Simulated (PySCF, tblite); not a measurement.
# C₂₅H₁₅ radical: spin distribution

Aim: compute the spin distribution of C₂₅H₁₅ radical (`[CH]1C=Cc2cc3ccccc3c3cc4ccc5ccccc5c4c1c23`).

Programs: tblite 0.8.0 and PySCF 2.14.0, with routines of our own; each step states its level. All values are computed. Atoms count from 0.

## 1. The starting structure

40 atoms, charge 0, multiplicity 2; geometry from: force field, distance geometry or constructed start.

## 2. Geometry optimisation with GFN2-xTB

What the job is given:

```
{"job": {"kind": "relax", "xc": "GFN2-xTB", "basis": "xTB"}, "charge": 0, "multiplicity": 2}
C     -0.871100     2.391700    -0.125500
C      0.035000     3.477900     0.133500
C      1.349100     3.217900     0.284300
C      1.839200     1.840300     0.163700
C      3.217900     1.618600     0.224400
C      3.744600     0.333100     0.114500
C      5.141800     0.157100     0.169300
C      5.713000    -1.108100     0.072900
C      4.890300    -2.216700    -0.086400
C      3.497300    -2.048600    -0.140900
C      2.878500    -0.775000    -0.047000
C      1.451600    -0.553400    -0.097400
C      0.507400    -1.581300    -0.285100
C     -0.879700    -1.382600    -0.296700
C     -1.699900    -2.489400    -0.520200
C     -3.083100    -2.387300    -0.510600
C     -3.694200    -1.175400    -0.212400
C     -5.099900    -1.137900    -0.151000
C     -5.767500     0.026400     0.228100
C     -5.028400     1.145900     0.569100
C     -3.635800     1.113900     0.494300
C     -2.904600    -0.025900     0.053500
C     -1.441000    -0.098800    -0.073600
C     -0.489000     0.964000    -0.023300
C      0.934700     0.756500     0.020500
H     -1.765300     2.637100    -0.702100
H     -0.348000     4.490100     0.176900
H      2.051300     4.022100     0.463700
H      3.888900     2.469500     0.339500
H      5.803100     1.012000     0.299800
H      6.791900    -1.231100     0.115300
H      5.316300    -3.208200    -0.164100
H      2.905900    -2.949500    -0.263600
H      0.867600    -2.600900    -0.434000
H     -1.259800    -3.471000    -0.717600
H     -3.672700    -3.276900    -0.716700
H     -5.689200    -2.020500    -0.382100
H     -6.850500     0.042800     0.277000
H     -5.532500     2.043400     0.905000
H     -3.123200     2.001900     0.844500
```

Run with:

```
> OMP_NUM_THREADS=1 python large_run.py task.json out
```

One launch serves the whole session: the jobs run in the order shown.

Standard output:

```text
step      E/eV     max force
  0   -1664.16990    2.998
  1   -1664.48619    1.384
  2   -1664.55392    0.687
  3   -1664.59732    0.664
  4   -1664.64604    0.658
  5   -1664.68170    0.430
  6   -1664.71166    0.430
  7   -1664.73060    0.288
  8   -1664.74487    0.304
  9   -1664.75644    0.251
 10   -1664.76782    0.237
 11   -1664.77660    0.146
 12   -1664.78273    0.119
 13   -1664.78762    0.143
 14   -1664.79212    0.154
 15   -1664.79597    0.124
 16   -1664.79928    0.105
 17   -1664.80249    0.112
 18   -1664.80589    0.122
 19   -1664.80949    0.112
 20   -1664.81312    0.118
 21   -1664.81681    0.120
 22   -1664.82068    0.108
 23   -1664.82458    0.115
 24   -1664.82805    0.118
 25   -1664.83086    0.079
 26   -1664.83318    0.082
 27   -1664.83530    0.085
 28   -1664.83737    0.094
 29   -1664.83925    0.095
 30   -1664.84086    0.079
 31   -1664.84244    0.084
 32   -1664.84440    0.100
 33   -1664.84693    0.140
 34   -1664.84988    0.149
 35   -1664.85282    0.100
 36   -1664.85538    0.103
 37   -1664.85739    0.073
 38   -1664.85895    0.080
 39   -1664.86028    0.069
 40   -1664.86169    0.078
 41   -1664.86337    0.084
 42   -1664.86515    0.088
 43   -1664.86667    0.069
 44   -1664.86788    0.070
 45   -1664.86892    0.067
 46   -1664.86983    0.051
 47   -1664.87055    0.044
 48   -1664.87112    0.039
 49   -1664.87168    0.045
 50   -1664.87236    0.043
 51   -1664.87306    0.049
 52   -1664.87368    0.038
 53   -1664.87421    0.039
 54   -1664.87474    0.038
 55   -1664.87527    0.039
 56   -1664.87574    0.039
 57   -1664.87615    0.035
 58   -1664.87657    0.031
 59   -1664.87700    0.033
 60   -1664.87740    0.031
 61   -1664.87778    0.038
 62   -1664.87818    0.037
 63   -1664.87865    0.041
 64   -1664.87912    0.040
 65   -1664.87953    0.033
 66   -1664.87989    0.030
 67   -1664.88028    0.037
 68   -1664.88068    0.033
 69   -1664.88102    0.029
 70   -1664.88131    0.032
 71   -1664.88162    0.031
 72   -1664.88202    0.035
 73   -1664.88251    0.040
 74   -1664.88301    0.047
 75   -1664.88352    0.046
 76   -1664.88402    0.040
 77   -1664.88448    0.043
 78   -1664.88485    0.041
 79   -1664.88518    0.040
 80   -1664.88555    0.044
 81   -1664.88601    0.054
 82   -1664.88646    0.062
 83   -1664.88687    0.062
 84   -1664.88729    0.060
 85   -1664.88785    0.058
 86   -1664.88857    0.062
 87   -1664.88934    0.052
 88   -1664.88997    0.042
 89   -1664.89048    0.035
 90   -1664.89093    0.038
 91   -1664.89138    0.043
 92   -1664.89180    0.039
 93   -1664.89217    0.034
 94   -1664.89250    0.027
 95   -1664.89277    0.030
 96   -1664.89301    0.026
 97   -1664.89321    0.025
 98   -1664.89340    0.024
 99   -1664.89359    0.028
100   -1664.89377    0.028
101   -1664.89393    0.020
```

Step by step:

```tsv
step	energy from step 0 (eV)	largest force (eV/Å)
0	0.0000	2.9987
1	-0.3163	1.3840
2	-0.3840	0.6873
3	-0.4274	0.6641
4	-0.4761	0.6579
5	-0.5118	0.4298
6	-0.5418	0.4298
7	-0.5607	0.2882
8	-0.5750	0.3044
16	-0.6294	0.1057
24	-0.6581	0.1184
32	-0.6745	0.1004
40	-0.6918	0.0778
48	-0.7012	0.0397
56	-0.7058	0.0385
64	-0.7092	0.0394
72	-0.7121	0.0351
80	-0.7156	0.0441
88	-0.7201	0.0420
97	-0.7233	0.0244
98	-0.7235	0.0240
99	-0.7237	0.0278
100	-0.7239	0.0286
101	-0.7240	0.0200
```

Distances of close pairs at the start and the end, largest changes first:

```tsv
bond	before (Å)	after (Å)	change (Å)
C0–C23	1.481	1.404	-0.077
C2–C3	1.467	1.409	-0.058
C0–C1	1.438	1.386	-0.052
C21–C22	1.471	1.433	-0.038
C14–C15	1.387	1.352	-0.035
C15–C16	1.390	1.422	+0.032
C13–C14	1.396	1.425	+0.029
C8–C9	1.404	1.375	-0.029
```

The final coordinates are the input of the step that follows.

## 3. Harmonic vibrations with GFN2-xTB

What the job is given:

```
{"job": {"kind": "ir", "xc": "GFN2-xTB", "basis": "xTB"}, "charge": 0, "multiplicity": 2}
C     -0.956420     2.314997    -0.284667
C     -0.083385     3.389116    -0.221277
C      1.260703     3.186863    -0.011046
C      1.781734     1.879189     0.048570
C      3.154308     1.651770     0.174063
C      3.693349     0.361014     0.177821
C      5.082909     0.158550     0.337544
C      5.618272    -1.099397     0.322400
C      4.781295    -2.205989     0.148135
C      3.424907    -2.036953    -0.004312
C      2.840310    -0.764313     0.002026
C      1.421327    -0.548701    -0.145305
C      0.537711    -1.578312    -0.445090
C     -0.848588    -1.390860    -0.460536
C     -1.710563    -2.475901    -0.792654
C     -3.053786    -2.322481    -0.794790
C     -3.641727    -1.123232    -0.306392
C     -5.032983    -1.020396    -0.156468
C     -5.598562     0.071371     0.449678
C     -4.773374     1.068477     0.974913
C     -3.412898     1.010841     0.804581
C     -2.808915    -0.045382     0.094944
C     -1.399620    -0.128650    -0.152257
C     -0.506244     0.994154    -0.128280
C      0.893787     0.768119    -0.055250
H     -1.992260     2.496006    -0.522525
H     -0.467585     4.392007    -0.343478
H      1.940961     4.022590     0.062071
H      3.819455     2.498827     0.265493
H      5.714514     1.024775     0.474294
H      6.681546    -1.244678     0.447856
H      5.205276    -3.199654     0.137989
H      2.806105    -2.912999    -0.120258
H      0.902722    -2.568678    -0.667100
H     -1.256879    -3.415495    -1.073326
H     -3.706180    -3.126317    -1.105560
H     -5.650936    -1.835956    -0.504349
H     -6.670243     0.140989     0.563464
H     -5.210907     1.882180     1.534345
H     -2.789136     1.756329     1.273823
```

Standard output:

```text
mode    cm-1     km/mol
  1      36.9      0.20
  2      51.7      0.49
  3      91.4      0.03
  4     101.6      0.53
  5     114.3      0.22
  6     159.2      0.93
  7     171.8      0.10
  8     212.9      0.08
  9     222.1      0.37
 10     265.5      0.06
 11     285.6      0.24
 12     291.5      1.03
 13     323.0      0.09
 14     334.9      0.12
 15     377.4      0.57
 16     400.1      0.07
 17     410.0      1.38
 18     424.1      0.18
 19     463.7      0.41
 20     464.7      1.78
 21     475.8      0.82
 22     492.8      2.66
 23     498.8      0.94
 24     506.4      0.51
 25     531.2      1.05
 26     541.9      1.06
 27     569.7      1.93
 28     577.0      0.61
 29     595.1      1.00
 30     605.8      1.05
 31     646.9      1.78
 32     649.6      0.97
 33     662.5      0.54
 34     699.1      0.59
 35     726.6      2.84
 36     735.1      1.70
 37     742.6      0.88
 38     754.7     19.24
 39     756.4      1.27
 40     768.3      7.70
 41     782.4      1.91
 42     809.0      4.21
 43     822.8     23.80
 44     826.6      0.96
 45     840.1     26.12
 46     863.6      1.56
 47     865.5      0.89
 48     866.4      1.74
 49     885.7      0.84
 50     890.6      0.72
 51     906.5      0.39
 52     909.0      0.15
 53     912.1      0.07
 54     915.6      0.54
 55     921.8      0.10
 56     923.3      0.27
 57     958.6      0.16
 58    1032.6      1.28
 59    1072.0      0.19
 60    1089.5      0.22
 61    1093.0      0.33
 62    1119.4      0.63
 63    1135.0      0.11
 64    1142.5      0.08
 65    1171.2      0.25
 66    1173.7      0.31
 67    1176.9      0.29
 68    1181.8      0.23
 69    1195.8      0.38
 70    1201.7      0.12
 71    1216.5      0.46
 72    1228.9      0.41
 73    1239.5      2.24
 74    1260.4      0.18
 75    1275.6      0.39
 76    1288.5      0.42
 77    1302.8      0.10
 78    1338.3      0.58
 79    1345.3      0.15
 80    1352.9      0.29
 81    1370.3      0.36
 82    1370.6      0.05
 83    1380.3      0.14
 84    1392.4      0.37
 85    1402.1      0.21
 86    1411.8      1.11
 87    1421.8      0.14
 88    1442.0      0.61
 89    1466.3      0.39
 90    1478.1      0.24
 91    1500.3      0.44
 92    1517.3      0.68
 93    1530.4      0.32
 94    1537.6      0.41
 95    1540.2      0.92
 96    1542.5      0.10
 97    1593.3      0.48
 98    1595.5      0.35
 99    1605.4      0.07
100    3066.6      3.40
101    3068.3      0.93
102    3069.6     22.13
103    3071.7      7.77
104    3072.1      2.92
105    3076.1     35.32
106    3077.8     11.37
107    3081.1     87.25
108    3084.1     76.74
109    3085.8    184.77
110    3087.9     76.95
111    3092.9     10.11
112    3095.2     44.08
113    3102.9     50.34
114    3106.2     11.44
```

The strongest bands and the atoms that carry them (share of the mass-weighted mode):

```tsv
cm⁻¹	km/mol	atoms
840	26.1	H34 21 %, H35 20 %, H33 18 %
3076	35.3	H31 49 %, H29 29 %
3081	87.2	H34 50 %, H35 35 %
3084	76.7	H27 62 %, H26 14 %
3086	184.8	H30 38 %, H29 17 %, H32 10 %
3088	77.0	H37 43 %, H39 31 %, H36 11 %
3095	44.1	H39 44 %, H38 28 %, H37 16 %
3103	50.3	H32 50 %, H33 37 %
```

## 4. Spin distribution: UKS PBE0/6-31G*

The job, as its differences from that of step 3:

```diff
@@ -1,2 +1,2 @@
-{"job": {"kind": "ir", "xc": "GFN2-xTB", "basis": "xTB"}, "charge": 0, "multiplicity": 2}
+{"job": {"kind": "spin", "xc": "PBE0", "basis": "6-31G*", "grid": 1}, "charge": 0, "multiplicity": 2}
 C     -0.956420     2.314997    -0.284667
```

Method: UKS PBE0/6-31G* single point, non-relativistic, gas phase.

Standard output:

```text
start: PBE on a coarse grid of 34258 points
cycle   1  E = -960.5653610661  dE =  4.411e+00  |g| = 5.861e-01  |ddm| = 5.726e+00
cycle   2  E = -960.4894926143  dE =  7.587e-02  |g| = 7.024e-01  |ddm| = 1.797e+00
cycle   3  E = -960.7571544216  dE = -2.677e-01  |g| = 1.613e-01  |ddm| = 1.125e+00
cycle   4  E = -960.7678864648  dE = -1.073e-02  |g| = 8.735e-02  |ddm| = 3.096e-01
cycle   5  E = -960.7726883266  dE = -4.802e-03  |g| = 2.698e-02  |ddm| = 1.505e-01
cycle   6  E = -960.7730455322  dE = -3.572e-04  |g| = 1.274e-02  |ddm| = 4.809e-02
cycle   7  E = -960.7731325263  dE = -8.699e-05  |g| = 7.200e-03  |ddm| = 2.497e-02
final grid: 150570 points
cycle   8  E = -960.5935141688  dE = -1.124e-02  |g| = 3.641e-02  |ddm| = 1.019e+00
cycle   9  E = -960.5936671787  dE = -1.530e-04  |g| = 4.032e-02  |ddm| = 1.069e-01
cycle  10  E = -960.5945714485  dE = -9.043e-04  |g| = 1.545e-02  |ddm| = 6.840e-02
cycle  11  E = -960.5947507790  dE = -1.793e-04  |g| = 5.668e-03  |ddm| = 2.330e-02
cycle  12  E = -960.5948417946  dE = -9.102e-05  |g| = 4.207e-03  |ddm| = 1.901e-02
cycle  13  E = -960.5948907374  dE = -4.894e-05  |g| = 3.092e-03  |ddm| = 1.725e-02
cycle  14  E = -960.5949086925  dE = -1.796e-05  |g| = 1.402e-03  |ddm| = 1.189e-02
cycle  15  E = -960.5949120630  dE = -3.370e-06  |g| = 6.946e-04  |ddm| = 4.221e-03
cycle  16  E = -960.5949150174  dE = -2.954e-06  |g| = 3.597e-04  |ddm| = 2.550e-03
cycle  17  E = -960.5949136858  dE =  1.332e-06  |g| = 3.625e-04  |ddm| = 1.696e-03
cycle  18  E = -960.5949147294  dE = -1.044e-06  |g| = 1.367e-04  |ddm| = 1.153e-03
cycle  19  E = -960.5949144184  dE =  3.111e-07  |g| = 1.070e-04  |ddm| = 6.519e-04
cycle  20  E = -960.5949151895  dE = -7.712e-07  |g| = 6.433e-05  |ddm| = 3.504e-04
converged SCF energy = -960.5949151895
<S^2> = 0.8310

atom   charge     spin (Mulliken)
  0 C   -0.2412   0.3178
  1 C   -0.1785  -0.1743
  2 C   -0.2149   0.3035
  3 C    0.1169  -0.1918
  4 C   -0.3015   0.4691
  5 C    0.1197  -0.1650
  6 C   -0.2166   0.1523
  7 C   -0.1704  -0.1085
  8 C   -0.1804   0.1691
  9 C   -0.2073  -0.1182
 10 C    0.0402   0.2012
 11 C    0.0758  -0.1637
 12 C   -0.3158   0.2966
 13 C    0.1320  -0.1253
 14 C   -0.2160   0.0685
 15 C   -0.2073  -0.0706
 16 C    0.0967   0.0668
 17 C   -0.2257  -0.0449
 18 C   -0.1674   0.0602
 19 C   -0.1839  -0.0429
 20 C   -0.2220   0.0575
 21 C    0.0397  -0.0670
 22 C   -0.0278   0.1959
 23 C    0.0538  -0.1570
 24 C   -0.0124   0.1337
 25 H    0.1971  -0.0145
 26 H    0.1718   0.0069
 27 H    0.1693  -0.0143
 28 H    0.1695  -0.0212
 29 H    0.1696  -0.0071
 30 H    0.1708   0.0045
 31 H    0.1701  -0.0084
 32 H    0.1731   0.0049
 33 H    0.1753  -0.0134
 34 H    0.1709  -0.0030
 35 H    0.1710   0.0032
 36 H    0.1695   0.0019
 37 H    0.1704  -0.0029
 38 H    0.1704   0.0020
 39 H    0.1955  -0.0018

charge  mult   E - E0 / eV    <S^2>
   0     4     no conv.     3.819
   1     1       5.7283     0.000
  -1     1      -1.3079     0.000
```

Wall time 6 min (1 thread of Intel Xeon Platinum 8259CL at 2.50GHz, shared host); peak memory 0.65 GiB.

From this job:

```tsv
quantity	value
⟨S²⟩	0.831
```

Mulliken spin populations:

C0 0.32; C1 -0.17; C2 0.30; C3 -0.19; C4 0.47; C5 -0.17; C6 0.15; C7 -0.11; C8 0.17; C9 -0.12; C10 0.20; C11 -0.16; C12 0.30; C13 -0.13; C14 0.07; C15 -0.07; C16 0.07; C17 -0.04; C18 0.06; C19 -0.04; C20 0.06; C21 -0.07; C22 0.20; C23 -0.16; C24 0.13; H25 -0.01; H26 0.01; H27 -0.01; H28 -0.02; H29 -0.01; H30 0.00; H31 -0.01; H32 0.00; H33 -0.01; H34 0.00; H35 0.00; H36 0.00; H37 0.00; H38 0.00; H39 0.00

## 5. Outcome

| quantity | value |
| --- | --- |
| strongest single infrared mode (GFN2-xTB) | 3086 cm⁻¹, 185 km/mol |
| zero-point energy (GFN2-xTB) | 192.4 kcal/mol |
| ⟨S²⟩ (step 4, UKS PBE0/6-31G*) | 0.831 |
| largest Mulliken spins | C4 +0.47, C0 +0.32, C2 +0.30, C12 +0.30 |
| charge 1, multiplicity 1 | +5.73 eV from this state |
| charge -1, multiplicity 1 | -1.31 eV from this state |

**Reading.** No mode is imaginary among the 114: a minimum at this level. GFN2-xTB is a fitted tight-binding method: band positions and strengths are rough. Its intensities can rank the bands wrongly. The largest spin population, +0.47, lies on C4.
